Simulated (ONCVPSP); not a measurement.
# Li, ONCV: a sweep of the radius of the p waves, part 2 of 2

Aim: generate and test one potential in full, then change the radius of the p waves and see what happens to hardness, ghosts and transferability.

ONCVPSP 4.0.1; first potential LDA (Perdew-Wang 92), scalar-relativistic. Earlier steps stand in the parts before.

## 7. Changed: radius of the p waves (bohr) = 1.44

The input, Li.dat:

```
# ATOM AND REFERENCE CONFIGURATION
# atsym  z   nc   nv     iexc    psfile
  Li 3.00    0    2  -001012      upf
#
#   n    l    f
    1    0    2.00
    2    0    1.00
#
# PSEUDOPOTENTIAL AND OPTIMIZATION
# lmax
    2
#
#   l,   rc,      ep,       ncon, nbas, qcut
    0    1.20    0.00    4    8    7.50
    1    1.44    0.23    3    6    9.20
    2    1.30    0.02    5    9    6.80
#
# LOCAL POTENTIAL
# lloc, lpopt,  rc(5),   dvloc0
    4    3    1.00    0.00
#
# VANDERBILT-KLEINMAN-BYLANDER PROJECTORs
# l, nproj, debl
    0    3    1.80
    1    2    3.40
    2    1    1.90
#
# MODEL CORE CHARGE
# icmod, fcfact, rcfact
    0    0.00    0.00
#
# LOG DERIVATIVE ANALYSIS
# epsh1, epsh2, depsh
   -3.00    5.00    0.02
#
# OUTPUT GRID
# rlmax, drl
    6.00    0.01
#
# TEST CONFIGURATIONS
# ncnf
    4
# nvcnf
#   n    l    f
    2
    1    0    2.00
    2    0    0.00
#
    2
    1    0    2.00
    2    0    0.50
#
    3
    1    0    2.00
    2    0    0.00
    2    1    1.00
#
    2
    1    0    1.00
    2    0    1.00
#
```

Command:

```console
$ oncvpsp.x < Li.dat > Li.out
```

Output in Li.out (without the consistency checks and plot data):

```text
ONCVPSP  (Optimized Norm-Conservinng Vanderbilt PSeudopotential)
scalar-relativistic version 4.0.1

[... all-electron levels as in step 2 ...]

Begin loop to  construct optimized pseudo wave functions
and semi-local pseudopoentials for all angular momenta

   Wellstate for l =  0  n =  3
     eigenvalue =   1.6944
     asymptotic potential =   2.1944
     half-point radius =  2.9249

Calculating optimized projector #   1

 for l=   0

    Fraction of norm inside rc  0.936449
    Optimizing pswf for qcut=   7.50 a_B^-1,  ecut=  28.09 Ha
    Residual kinetic energy error=  8.62D-04 Ha

    Energy error per electron        Cutoff
         Ha          eV             Ha
         0.01000     0.27211       21.60
         0.00100     0.02721       27.65
         0.00010     0.00272      106.45
         0.00001     0.00027      130.85

Calculating optimized projector #   2

 for l=   0

    Fraction of norm inside rc  0.018867
    Optimizing pswf for qcut=   7.50 a_B^-1,  ecut=  28.09 Ha
    Residual kinetic energy error=  1.12D-04 Ha

    Energy error per electron        Cutoff
         Ha          eV             Ha
         0.01000     0.27211       12.94
         0.00100     0.02721       21.59
         0.00010     0.00272       28.68
         0.00001     0.00027       68.95

Calculating optimized projector #   3

 for l=   0

    Fraction of norm inside rc  0.092839
    Optimizing pswf for qcut=   7.50 a_B^-1,  ecut=  28.09 Ha
    Residual kinetic energy error=  1.30D-03 Ha

    Energy error per electron        Cutoff
         Ha          eV             Ha
         0.01000     0.27211       21.25
         0.00100     0.02721       29.04
         0.00010     0.00272       51.26
         0.00001     0.00027      135.02

   Wellstate for l =  1  n =  2
     eigenvalue =   0.2300
     asymptotic potential =   0.7300
     half-point radius =  3.0173

   Wellstate for l =  1  n =  4
     eigenvalue =   3.6300
     asymptotic potential =   4.1300
     half-point radius =  2.8509

Calculating optimized projector #   1

 for l=   1

    Fraction of norm inside rc  0.197288
    Optimizing pswf for qcut=   9.19 a_B^-1,  ecut=  42.25 Ha
    Residual kinetic energy error=  6.40D-09 Ha

    Energy error per electron        Cutoff
         Ha          eV             Ha
         0.01000     0.27211        5.78
         0.00100     0.02721       12.95
         0.00010     0.00272       20.57
         0.00001     0.00027       27.37

Calculating optimized projector #   2

 for l=   1

    Fraction of norm inside rc  0.128045
    Optimizing pswf for qcut=   9.19 a_B^-1,  ecut=  42.25 Ha
    Residual kinetic energy error=  5.06D-07 Ha

    Energy error per electron        Cutoff
         Ha          eV             Ha
         0.01000     0.27211       14.24
         0.00100     0.02721       22.36
         0.00010     0.00272       29.09
         0.00001     0.00027       35.37

   Wellstate for l =  2  n =  3
     eigenvalue =   0.0200
     asymptotic potential =   0.5200
     half-point radius = 63.4799

Calculating optimized projector #   1

 for l=   2

    Fraction of norm inside rc  0.000015
    Optimizing pswf for qcut=   6.81 a_B^-1,  ecut=  23.16 Ha
    Residual kinetic energy error=  1.30D-07 Ha

    Energy error per electron        Cutoff
         Ha          eV             Ha
         0.01000     0.27211        0.05
         0.00100     0.02721        0.26
         0.00010     0.00272        0.64
         0.00001     0.00027        1.44

Construct Vanderbilt / Kleinmman-Bylander projectors

B matrix Hermiticity error, ll=   0
   1   2    3.3131E-05
   1   3   -1.3373E-04
   2   3    1.6300E-05

  Orthonormal projector coefficients -2.1768E+01 -5.3692E+00 -1.9418E+00

B matrix Hermiticity error, ll=   1
   1   2   -6.2845E-05

  Orthonormal projector coefficients -1.3969E+00 -1.4506E-01

Pseudoatom total energy   -7.065455

Diagnostic tests using Vanderbilt-Kleinman-Bylander pseudopotentials
  1 or more projectors used as specified by nproj input data

   l    rcore       rmatch      e in        delta e   norm test  slope test

   0   1.2071562   1.2438081  -1.8783780   0.0000001   1.0000527   1.0000451
   0   1.2071562   1.2438081  -0.1056079   0.0000007   1.0000144   1.0000138
   0   1.2071562   1.2438081   1.6943921   0.0000226   1.0001095   1.0001095

   1   1.4444513   1.4883080   0.2300000  -0.0000006   1.0000231   1.0000231
   1   1.4444513   1.4883080   3.6300000   0.0000012   1.0001266   1.0001266

   2   1.3047798   1.3443958   0.0200000   0.0000089   1.0000005   1.0000005

 Testing for bound ghosts
   n   l    E NL Schr. Eq   E Basis Diag.   E Cutoff

   1   0       -1.878378       -1.878295    239.73
   2   0       -0.105607        0.219869    239.73

   2   1       -0.041394        0.143754     72.94

 Testing for highly-localized positive-energy ghosts
       l    <radius>/rc     E Basis Diag.   E Cutoff

Test configuration 0

   n   l     f        eae           eps        diff
   1   0  2.0000   -1.87837795   -1.87837788    6.61D-08
   2   0  1.0000   -0.10560789   -0.10560723    6.60D-07

    Total energies and differences
      AE_ref= -7.33540059D+00  AE_tst= -7.33540059D+00  dif=  0.00D+00
      PS_ref= -7.06545464D+00  PS_tst= -7.06545464D+00  dif= -3.55D-15
      PSP excitation error=  3.55D-15

Test configuration 1

   n   l     f        eae           eps        diff
   1   0  2.0000   -2.19013228   -2.18868366    1.45D-03

    Total energies and differences
      AE_ref= -7.33540059D+00  AE_tst= -7.14295257D+00  dif=  1.92D-01
      PS_ref= -7.06545464D+00  PS_tst= -6.87302074D+00  dif=  1.92D-01
      PSP excitation error=  1.41D-05

Test configuration 2

   n   l     f        eae           eps        diff
   1   0  2.0000   -2.02100373   -2.02043837    5.65D-04
   2   0  0.5000   -0.19545160   -0.19543941    1.22D-05

    Total energies and differences
      AE_ref= -7.33540059D+00  AE_tst= -7.26032484D+00  dif=  7.51D-02
      PS_ref= -7.06545464D+00  PS_tst= -6.99038118D+00  dif=  7.51D-02
      PSP excitation error=  2.29D-06

Test configuration 3

   n   l     f        eae           eps        diff
   1   0  2.0000   -1.93142801   -1.92951244    1.92D-03
   2   1  1.0000   -0.05812177   -0.05812315   -1.38D-06

    Total energies and differences
      AE_ref= -7.33540059D+00  AE_tst= -7.27098793D+00  dif=  6.44D-02
      PS_ref= -7.06545464D+00  PS_tst= -7.00106559D+00  dif=  6.44D-02
      PSP excitation error=  2.36D-05

Test configuration 4

   n   l     f        eae           eps        diff
   1   0  1.0000   -3.11111496   -2.99509867    1.16D-01
   2   0  1.0000   -0.45193442   -0.44775406    4.18D-03

    Total energies and differences
      AE_ref= -7.33540059D+00  AE_tst= -4.85889223D+00  dif=  2.48D+00
      PS_ref= -7.06545464D+00  PS_tst= -4.64041166D+00  dif=  2.43D+00
      PSP excitation error=  5.15D-02
```

It took 3 s on 1 thread, shared host.

The tests as a table, with energies relative to 1s2 2s1.

| valence configuration | charge | ΔE all-electron (eV) | error AE − PS (meV) |
| --- | --- | --- | --- |
| 1s2 2s0 | +1 | 5.237 | +0.4 |
| 1s2 2s0.5 | +0.5 | 2.043 | +0.1 |
| 1s2 2s0 2p1 | 0 | 1.753 | +0.6 |
| 1s1 2s1 | +1 | 67.390 | +1401 |

Compared with the first run, the loose cutoff stays at 28 Ha, the largest test error stays at +1401 meV and there is no bound ghost.

## 8. Results

The summary covers parts 1 to 2.

Cutoffs, loose and tight: the cutoffs (Ha) at which the residual kinetic energy of the hardest occupied pseudo-wave falls to 1 and 0.1 mHa per electron; empty and scattering waves don't count. The number of plane waves in a given cell goes as the cutoff to the power 3/2; it is given for the loose cutoff, relative to the first potential. Test errors are all-electron less pseudo. The phase difference is the largest within 0.5 Ha of zero, over the channels with partial waves. 4 further runs were made in the same way; their inputs and logs are not shown.

```tsv
radius of the p waves (bohr)	outcome	cutoff, loose	cutoff, tight	plane waves, relative	bound ghosts	largest test error (meV)	phase difference near zero (rad)	swept channel's first wave, loose cutoff
0.72	generated	28 Ha	106 Ha	1.00	none	+1401	0.000	17 Ha
0.88	generated	28 Ha	106 Ha	1.00	none	+1401	0.000	16 Ha
1 (first)	generated	28 Ha	106 Ha	1.00	none	+1401	0.000	15 Ha
1.04	generated	28 Ha	106 Ha	1.00	none	+1401	0.000	15 Ha
1.14	generated	28 Ha	106 Ha	1.00	none	+1401	0.000	14 Ha
1.28	generated	28 Ha	106 Ha	1.00	none	+1401	0.000	14 Ha
1.44	generated	28 Ha	106 Ha	1.00	none	+1401	0.000	13 Ha
```

**Reading.** Over this range the loose cutoff stays at 28 Ha. As the radius of the p waves grows from 0.72 to 1.44, the cutoff of the swept channel's first wave falls from 17 Ha to 13 Ha. Over this range the largest test error stays at 1401 meV. The p channel is empty in the reference atom, so the loose and tight cutoffs don't see it.

The first potential by itself. By total energies transferability is poor: the largest error is 1401 meV on 67.4 eV, for 1s1 2s1. That test lies far up in energy; among those under 40 eV, nearer to bonding, the largest error is 0.6 meV. It counts as of middling hardness, with 28 Ha needed at the looser tolerance. The tighter tolerance needs 106 Ha, and converged work needs a cutoff nearer that. At the looser tolerance the 1s wave is the slowest; 2s needs 22 Ha. The program's ghost test flags no bound state.
